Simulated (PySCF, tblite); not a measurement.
# C₅H₁₄O₂Si: Lewis adducts, part 3 of 4

tblite 0.8.0 and PySCF 2.14.0. Atoms count from 0. The steps go on from the part before.

## Step 14: Single point (C₅H₁₄FO₂Si−): wB97X-D3(BJ)/ma-def2-SVP in dichloromethane

Geometry: PBE0-D3(BJ)/ma-def2-SVP.

The job: settings as JSON, then the geometry in Å.

```
{"job": {"kind": "sp", "xc": "wB97X", "basis": "ma-def2-SVP", "d3": "d3bj", "grid": 2, "solvent": "dichloromethane"}, "charge": -1, "multiplicity": 1}
C      2.993012     0.169009     1.400712
C      1.849930    -0.823647     1.247171
O      1.102713    -0.605328     0.096032
Si    -0.121903     0.601843    -0.148647
C      0.430982     2.358396    -0.673180
O     -1.820812     0.308632     0.095499
C     -2.640600    -0.255070    -0.865341
C     -2.723174    -1.768570    -0.729787
H      3.640241     0.155870     0.508335
H      2.591102     1.186073     1.522919
H      3.611743    -0.069751     2.283888
H      1.217506    -0.781538     2.153338
H      2.269381    -1.849676     1.186695
H     -0.218049     0.094418    -1.618049
H     -0.279795     2.749286    -1.421418
H      0.516566     3.078559     0.156091
H      1.409449     2.272774    -1.177933
H     -2.289999    -0.014075    -1.891718
H     -3.656528     0.180654    -0.762786
H     -3.422776    -2.203299    -1.465778
H     -1.726330    -2.209269    -0.888892
H     -3.058973    -2.046801     0.282158
F     -0.064487     1.022410     1.545316
```

Standard output:

```text
final grid: 177200 points
cycle   1  E = -738.7561271666  dE = -3.156e-03  |g| = 2.960e-02  |ddm| = 6.651e-01
cycle   2  E = -738.7563966471  dE = -2.695e-04  |g| = 2.296e-02  |ddm| = 1.533e-01
cycle   3  E = -738.7565026500  dE = -1.060e-04  |g| = 5.872e-03  |ddm| = 3.338e-02
cycle   4  E = -738.7565187366  dE = -1.609e-05  |g| = 2.270e-03  |ddm| = 2.843e-02
cycle   5  E = -738.7565208396  dE = -2.103e-06  |g| = 5.679e-04  |ddm| = 1.157e-02
cycle   6  E = -738.7565209335  dE = -9.392e-08  |g| = 2.339e-04  |ddm| = 2.086e-03
cycle   7  E = -738.7565209510  dE = -1.749e-08  |g| = 6.494e-05  |ddm| = 1.101e-03
cycle   8  E = -738.7565209531  dE = -2.119e-09  |g| = 2.105e-05  |ddm| = 4.521e-04
converged SCF energy = -738.7565209531
```

Run time: 25 s. Hardware: 1 thread of Arm Neoverse V2, shared host; peak memory 1.5 GiB.

## Step 15: Optimising the geometry with GFN2-xTB

This step treats C₇H₂₀O₃Si, `CCO[SiH](C)OCC.COC`.

The job: settings as JSON, then the geometry in Å.

```
{"job": {"kind": "relax", "xc": "GFN2-xTB", "basis": "xTB"}, "charge": 0, "multiplicity": 1}
C      3.096700    -0.418900     1.744300
C      1.928800    -0.627700     0.762100
O      1.478800     0.599800     0.325000
Si     0.207100     0.809800    -0.770700
C     -0.119000     2.611900    -0.887600
O     -1.103900    -0.045200    -0.136900
C     -2.193300    -0.526300    -0.864900
C     -2.867600    -1.621300    -0.068400
H      3.915800     0.115900     1.257700
H      2.737000     0.185100     2.614100
H      3.456400    -1.378100     2.118700
H      1.112500    -1.196600     1.280000
H      2.267800    -1.252400    -0.052200
H      0.546700     0.163200    -2.079600
H     -0.987600     2.823000    -1.553900
H     -0.337100     3.045300     0.113200
H      0.758000     3.143900    -1.317600
H     -1.871200    -0.927700    -1.844300
H     -2.911000     0.295400    -1.043500
H     -3.741800    -2.010700    -0.616700
H     -2.194900    -2.454300     0.112600
H     -3.225800    -1.249600     0.901000
O     -0.385700     1.445700     0.909600
C      0.414100     1.574500     1.995100
C     -1.720400     1.804000     1.127100
H      1.421400     1.271500     1.724000
H      0.468700     2.651700     2.334700
H      0.089600     0.969700     2.858200
H     -2.177100     1.186300     1.921600
H     -2.284700     1.634700     0.207900
H     -1.798000     2.864100     1.406800
```

Standard output:

```text
step      E/eV     max force
  0   -1061.95567    5.444
  1   -1063.29376    3.076
  2   -1064.03805    1.583
  3   -1064.46663    1.386
  4   -1064.80635    1.155
  5   -1065.04340    1.034
  6   -1065.25483    0.943
  7   -1065.43877    0.815
  8   -1065.58063    0.629
  9   -1065.66993    0.511
 10   -1065.72451    0.566
 11   -1065.78587    0.585
 12   -1065.85252    0.451
 13   -1065.90944    0.443
 14   -1065.95815    0.482
 15   -1066.00509    0.423
 16   -1066.04955    0.399
 17   -1066.08522    0.308
 18   -1066.10955    0.352
 19   -1066.12952    0.391
 20   -1066.15102    0.418
 21   -1066.17137    0.408
 22   -1066.18906    0.363
 23   -1066.20618    0.321
 24   -1066.22546    0.292
 25   -1066.24619    0.264
 26   -1066.26352    0.198
 27   -1066.27468    0.199
 28   -1066.28207    0.161
 29   -1066.28799    0.157
 30   -1066.29301    0.162
 31   -1066.29735    0.169
 32   -1066.30179    0.159
 33   -1066.30718    0.152
 34   -1066.31341    0.160
 35   -1066.31956    0.143
 36   -1066.32487    0.140
 37   -1066.32968    0.146
 38   -1066.33515    0.174
 39   -1066.34138    0.181
 40   -1066.34673    0.160
 41   -1066.35023    0.140
 42   -1066.35253    0.109
 43   -1066.35489    0.104
 44   -1066.35776    0.130
 45   -1066.36056    0.112
 46   -1066.36285    0.094
 47   -1066.36513    0.098
 48   -1066.36771    0.093
 49   -1066.37001    0.116
 50   -1066.37187    0.116
 51   -1066.37349    0.102
 52   -1066.37485    0.079
 53   -1066.37588    0.060
 54   -1066.37654    0.047
 55   -1066.37704    0.048
 56   -1066.37761    0.047
 57   -1066.37820    0.059
 58   -1066.37871    0.050
 59   -1066.37914    0.038
 60   -1066.37959    0.047
 61   -1066.38022    0.068
 62   -1066.38113    0.088
 63   -1066.38223    0.087
 64   -1066.38330    0.060
 65   -1066.38429    0.071
 66   -1066.38527    0.059
 67   -1066.38618    0.056
 68   -1066.38693    0.054
 69   -1066.38760    0.044
 70   -1066.38827    0.057
 71   -1066.38901    0.062
 72   -1066.38974    0.052
 73   -1066.39043    0.053
 74   -1066.39114    0.056
 75   -1066.39190    0.072
 76   -1066.39266    0.061
 77   -1066.39342    0.055
 78   -1066.39425    0.064
 79   -1066.39528    0.066
 80   -1066.39648    0.075
 81   -1066.39764    0.059
 82   -1066.39849    0.059
 83   -1066.39912    0.052
 84   -1066.39963    0.041
 85   -1066.40015    0.041
 86   -1066.40044    0.045
 87   -1066.40080    0.043
 88   -1066.40123    0.045
 89   -1066.40176    0.049
 90   -1066.40223    0.048
 91   -1066.40263    0.052
 92   -1066.40304    0.051
 93   -1066.40359    0.046
 94   -1066.40425    0.040
 95   -1066.40486    0.043
 96   -1066.40533    0.042
 97   -1066.40581    0.041
 98   -1066.40649    0.042
 99   -1066.40745    0.060
100   -1066.40851    0.066
101   -1066.40940    0.059
102   -1066.41005    0.046
103   -1066.41057    0.047
104   -1066.41116    0.062
105   -1066.41185    0.059
106   -1066.41304    0.048
107   -1066.41365    0.050
108   -1066.41484    0.054
109   -1066.41597    0.059
110   -1066.41708    0.068
111   -1066.41779    0.090
112   -1066.41851    0.050
113   -1066.41907    0.044
114   -1066.41951    0.035
115   -1066.41988    0.027
116   -1066.42035    0.035
117   -1066.42068    0.033
118   -1066.42112    0.042
119   -1066.42193    0.048
120   -1066.42281    0.052
121   -1066.42384    0.064
122   -1066.42480    0.072
123   -1066.42578    0.083
124   -1066.42682    0.081
125   -1066.42807    0.099
126   -1066.42936    0.112
127   -1066.43046    0.099
128   -1066.43157    0.083
129   -1066.43339    0.077
130   -1066.43589    0.117
131   -1066.43871    0.147
132   -1066.44048    0.145
133   -1066.44321    0.115
134   -1066.44531    0.089
135   -1066.44847    0.110
136   -1066.45066    0.119
137   -1066.45308    0.102
138   -1066.45502    0.088
139   -1066.45664    0.069
140   -1066.45789    0.093
141   -1066.45899    0.080
142   -1066.46014    0.066
143   -1066.46122    0.063
144   -1066.46223    0.063
145   -1066.46319    0.049
146   -1066.46380    0.053
147   -1066.46429    0.047
148   -1066.46476    0.045
149   -1066.46524    0.040
150   -1066.46571    0.046
151   -1066.46623    0.044
152   -1066.46687    0.059
153   -1066.46767    0.057
154   -1066.46860    0.053
155   -1066.46964    0.062
156   -1066.47082    0.067
157   -1066.47215    0.117
158   -1066.47354    0.081
159   -1066.47506    0.077
160   -1066.47627    0.055
161   -1066.47691    0.056
162   -1066.47737    0.046
163   -1066.47771    0.039
164   -1066.47802    0.034
165   -1066.47830    0.036
166   -1066.47851    0.021
167   -1066.47868    0.022
168   -1066.47886    0.032
169   -1066.47906    0.046
170   -1066.47932    0.044
171   -1066.47963    0.034
172   -1066.47996    0.037
173   -1066.48027    0.033
174   -1066.48058    0.038
175   -1066.48093    0.034
176   -1066.48131    0.040
177   -1066.48171    0.042
178   -1066.48206    0.043
179   -1066.48237    0.036
180   -1066.48268    0.028
181   -1066.48301    0.033
182   -1066.48330    0.037
183   -1066.48356    0.039
184   -1066.48382    0.035
185   -1066.48410    0.030
186   -1066.48442    0.040
187   -1066.48480    0.049
188   -1066.48529    0.050
189   -1066.48588    0.050
190   -1066.48648    0.040
191   -1066.48702    0.044
192   -1066.48748    0.048
193   -1066.48800    0.051
194   -1066.48861    0.039
195   -1066.48939    0.037
196   -1066.48971    0.037
197   -1066.49003    0.037
198   -1066.49032    0.037
199   -1066.49067    0.046
200   -1066.49113    0.038
201   -1066.49144    0.060
202   -1066.49172    0.042
203   -1066.49202    0.037
204   -1066.49235    0.030
205   -1066.49258    0.034
206   -1066.49301    0.048
207   -1066.49348    0.055
208   -1066.49407    0.046
209   -1066.49476    0.049
210   -1066.49555    0.047
211   -1066.49629    0.057
212   -1066.49688    0.058
213   -1066.49731    0.040
214   -1066.49771    0.042
215   -1066.49811    0.043
216   -1066.49855    0.028
217   -1066.49877    0.032
218   -1066.49899    0.028
219   -1066.49918    0.025
220   -1066.49934    0.025
221   -1066.49944    0.020
222   -1066.49951    0.019
223   -1066.49957    0.014
224   -1066.49962    0.014
225   -1066.49967    0.016
226   -1066.49972    0.016
227   -1066.49978    0.013
228   -1066.49982    0.013
229   -1066.49986    0.012
230   -1066.49991    0.016
231   -1066.49998    0.018
232   -1066.50007    0.017
233   -1066.50017    0.018
234   -1066.50028    0.021
235   -1066.50044    0.027
236   -1066.50064    0.029
237   -1066.50088    0.029
238   -1066.50112    0.029
239   -1066.50137    0.037
240   -1066.50167    0.048
241   -1066.50202    0.039
242   -1066.50232    0.029
243   -1066.50254    0.024
244   -1066.50272    0.040
245   -1066.50287    0.036
246   -1066.50297    0.013
247   -1066.50302    0.011
248   -1066.50306    0.013
249   -1066.50309    0.014
250   -1066.50312    0.008
```

Step by step: (not every step is listed)

| step | energy from step 0 (eV) | largest force (eV/Å) |
| --- | --- | --- |
| 0 | 0.0000 | 5.4440 |
| 1 | -1.3381 | 3.0763 |
| 2 | -2.0824 | 1.5827 |
| 3 | -2.5110 | 1.3864 |
| 4 | -2.8507 | 1.1552 |
| 5 | -3.0877 | 1.0335 |
| 6 | -3.2992 | 0.9427 |
| 7 | -3.4831 | 0.8153 |
| 8 | -3.6250 | 0.6290 |
| 31 | -4.3417 | 0.1689 |
| 54 | -4.4209 | 0.0474 |
| 77 | -4.4378 | 0.0553 |
| 100 | -4.4528 | 0.0656 |
| 123 | -4.4701 | 0.0834 |
| 146 | -4.5081 | 0.0532 |
| 169 | -4.5234 | 0.0458 |
| 192 | -4.5318 | 0.0477 |
| 215 | -4.5424 | 0.0433 |
| 238 | -4.5454 | 0.0287 |
| 245 | -4.5472 | 0.0360 |
| 246 | -4.5473 | 0.0133 |
| 247 | -4.5474 | 0.0112 |
| 248 | -4.5474 | 0.0134 |
| 249 | -4.5474 | 0.0136 |
| 250 | -4.5475 | 0.0084 |

Distances of close pairs at the start and the end, largest changes first:

| bond | before (Å) | after (Å) | change (Å) |
| --- | --- | --- | --- |
| Si3–O22 | 1.892 | 4.010 | +2.118 |
| O2–Si3 | 1.692 | 1.621 | -0.071 |
| Si3–O5 | 1.689 | 1.626 | -0.063 |
| Si3–C4 | 1.835 | 1.891 | +0.056 |
| O22–C23 | 1.354 | 1.407 | +0.052 |
| C23–H26 | 1.131 | 1.098 | -0.033 |
| C0–H9 | 1.118 | 1.087 | -0.031 |
| C4–H14 | 1.115 | 1.085 | -0.029 |

The final coordinates are the input of the step that follows.

## Step 16: Infrared spectrum with GFN2-xTB

The job: settings as JSON, then the geometry in Å.

```
{"job": {"kind": "ir", "xc": "GFN2-xTB", "basis": "xTB"}, "charge": 0, "multiplicity": 1}
C      3.247960    -0.453730     1.526278
C      2.375400    -0.879252     0.354598
O      1.929091     0.256724    -0.338119
Si     0.691228     0.355278    -1.379386
C      0.317223     2.201147    -1.550080
O     -0.518413    -0.506139    -0.717326
C     -1.892677    -0.453468    -0.985449
C     -2.643887    -1.234425     0.081991
H      4.092686     0.126616     1.164954
H      2.674265     0.161898     2.214373
H      3.615643    -1.330439     2.052777
H      1.512730    -1.453514     0.707527
H      2.947695    -1.512062    -0.334787
H      1.035183    -0.261524    -2.670256
H     -0.223884     2.393445    -2.471229
H     -0.300553     2.551917    -0.727960
H      1.221590     2.798278    -1.570460
H     -2.084647    -0.878755    -1.978449
H     -2.223563     0.590255    -0.988005
H     -3.712693    -1.198918    -0.111809
H     -2.315435    -2.270887     0.089096
H     -2.443748    -0.797795     1.056228
O     -1.524271     2.008697     1.525452
C     -0.356563     1.612134     2.201834
C     -2.604411     2.237618     2.389223
H      0.397343     1.424159     1.441538
H     -0.009704     2.399805     2.883851
H     -0.527885     0.696256     2.782185
H     -2.861472     1.332906     2.956508
H     -3.451131     2.527581     1.769665
H     -2.382861     3.042832     3.102167
```

Standard output:

```text
mode    cm-1     km/mol
  1     -37.7      0.99
  2      23.7      0.43
  3      31.7      1.51
  4      35.8      0.14
  5      37.9      1.06
  6      46.4      2.23
  7      52.1      2.20
  8      63.1      1.83
  9      83.5      3.90
 10      90.1      1.17
 11      95.4      1.78
 12     121.3      0.22
 13     146.6      0.42
 14     204.8      0.80
 15     211.4      0.98
 16     214.8      0.38
 17     233.2      2.21
 18     255.9     12.32
 19     281.4     32.51
 20     298.7     12.95
 21     361.4     10.54
 22     381.4      1.94
 23     420.1      4.10
 24     677.6     63.75
 25     708.3     77.61
 26     719.7     78.70
 27     769.0      7.69
 28     807.4    127.71
 29     824.8      2.60
 30     828.6      6.72
 31     846.4    173.37
 32     862.0    155.58
 33     959.5     34.51
 34     997.8     49.43
 35    1005.1    111.46
 36    1081.2     10.81
 37    1095.7     33.42
 38    1097.5     22.35
 39    1124.8      6.37
 40    1127.9     54.71
 41    1142.8    370.21
 42    1145.2     11.93
 43    1146.8     13.92
 44    1154.9      5.56
 45    1162.0    165.07
 46    1227.2     10.43
 47    1261.3      0.08
 48    1265.7      0.38
 49    1340.6      9.13
 50    1345.9      6.77
 51    1381.1     19.59
 52    1395.5      8.04
 53    1396.8      7.25
 54    1408.2      3.18
 55    1412.5      0.58
 56    1463.4      2.25
 57    1472.6      8.11
 58    1477.7      2.00
 59    1478.0      0.51
 60    1480.4      0.66
 61    1486.5      3.74
 62    1488.3      2.00
 63    1491.2      2.18
 64    1494.1      2.01
 65    1496.9      2.40
 66    1497.3      4.19
 67    1498.6      0.30
 68    2173.8    320.71
 69    2882.3     84.47
 70    2886.1     60.38
 71    2890.7     42.13
 72    2893.3     77.00
 73    2906.6     26.34
 74    2913.3     82.04
 75    2928.6     24.57
 76    2929.3     63.48
 77    3026.2     19.73
 78    3039.6     22.77
 79    3040.2     20.80
 80    3041.5     15.71
 81    3041.7     47.59
 82    3043.5     30.04
 83    3047.5     37.15
 84    3048.2     17.34
 85    3049.9     14.29
 86    3056.1     22.34
 87    3066.0     22.44
ZPE 688.911  H(298)-E 741.276  G(298)-E 569.033 kJ/mol  S 577.70 J/(mol K)
```

The strongest bands and the atoms that carry them (share of the mass-weighted mode):

| cm⁻¹ | km/mol | atoms |
| --- | --- | --- |
| 807 | 127.7 | Si3 35 %, C4 23 %, H15 16 % |
| 846 | 173.4 | H15 31 %, H16 17 %, C4 14 %, H14 11 % |
| 862 | 155.6 | H14 28 %, Si3 16 %, H16 15 %, C4 12 % |
| 1005 | 111.5 | H10 14 %, O2 14 %, C0 12 %, H19 11 % |
| 1143 | 370.2 | O2 32 %, C1 29 % |
| 1162 | 165.1 | O5 34 %, C6 30 %, O2 10 % |
| 2174 | 320.7 | H13 97 % |
| 2882 | 84.5 | H28 53 %, H30 37 % |

## Step 17: Relaxing the molecule at PBE0-D3(BJ)/ma-def2-SVP

This step treats C7H20O3Si, `CCO[SiH](C)OCC.COC`.

Settings changed since step 16:

```diff
@@ -1,2 +1,2 @@
-{"job": {"kind": "ir", "xc": "GFN2-xTB", "basis": "xTB"}, "charge": 0, "multiplicity": 1}
+{"job": {"xc": "PBE0", "basis": "ma-def2-SVP", "d3": "d3bj", "grid": 1, "kind": "geom"}, "charge": 0, "multiplicity": 1}
 C      3.247960    -0.453730     1.526278
```

Standard output:

```text
step   0  E = -792.87431423  max force = 0.030919
step   1  E = -792.87989843  max force = 0.003441
step   2  E = -792.88031097  max force = 0.001871
step   3  E = -792.88053683  max force = 0.000866
step   4  E = -792.88077124  max force = 0.001450
step   5  E = -792.88087032  max force = 0.000936
step   6  E = -792.88090874  max force = 0.000481
step   7  E = -792.88091220  max force = 0.000421
optimisation converged
```

Run time: 8.8 min. Hardware: 1 thread of Arm Neoverse V2, shared host; peak memory 1.6 GiB.

Relaxation path:

| step | energy from step 0 (eV) | largest force component (eV/Å) |
| --- | --- | --- |
| 0 | 0.0000 | 1.5899 |
| 1 | -0.1520 | 0.1769 |
| 2 | -0.1632 | 0.0962 |
| 3 | -0.1693 | 0.0445 |
| 4 | -0.1757 | 0.0746 |
| 5 | -0.1784 | 0.0481 |
| 6 | -0.1794 | 0.0247 |
| 7 | -0.1795 | 0.0216 |

Distances of close pairs at the start and the end, largest changes first:

| bond | before (Å) | after (Å) | change (Å) |
| --- | --- | --- | --- |
| O2–Si3 | 1.621 | 1.668 | +0.048 |
| Si3–O5 | 1.626 | 1.667 | +0.041 |
| Si3–C4 | 1.891 | 1.855 | -0.036 |
| Si3–H13 | 1.471 | 1.497 | +0.025 |
| C4–H16 | 1.084 | 1.101 | +0.017 |
| C4–H14 | 1.085 | 1.102 | +0.016 |
| C4–H15 | 1.087 | 1.102 | +0.015 |
| C7–H19 | 1.087 | 1.101 | +0.015 |

The end geometry stands in the next job.

| at the end point | value |
| --- | --- |
| point group (found at 0.08 Å tolerance) | C1 |
| rotational constants (GHz, main isotopes) | 0.911, 0.561, 0.475 |
| dipole moment (D) | 1.58 |

(Continued in part 4 of 4.)
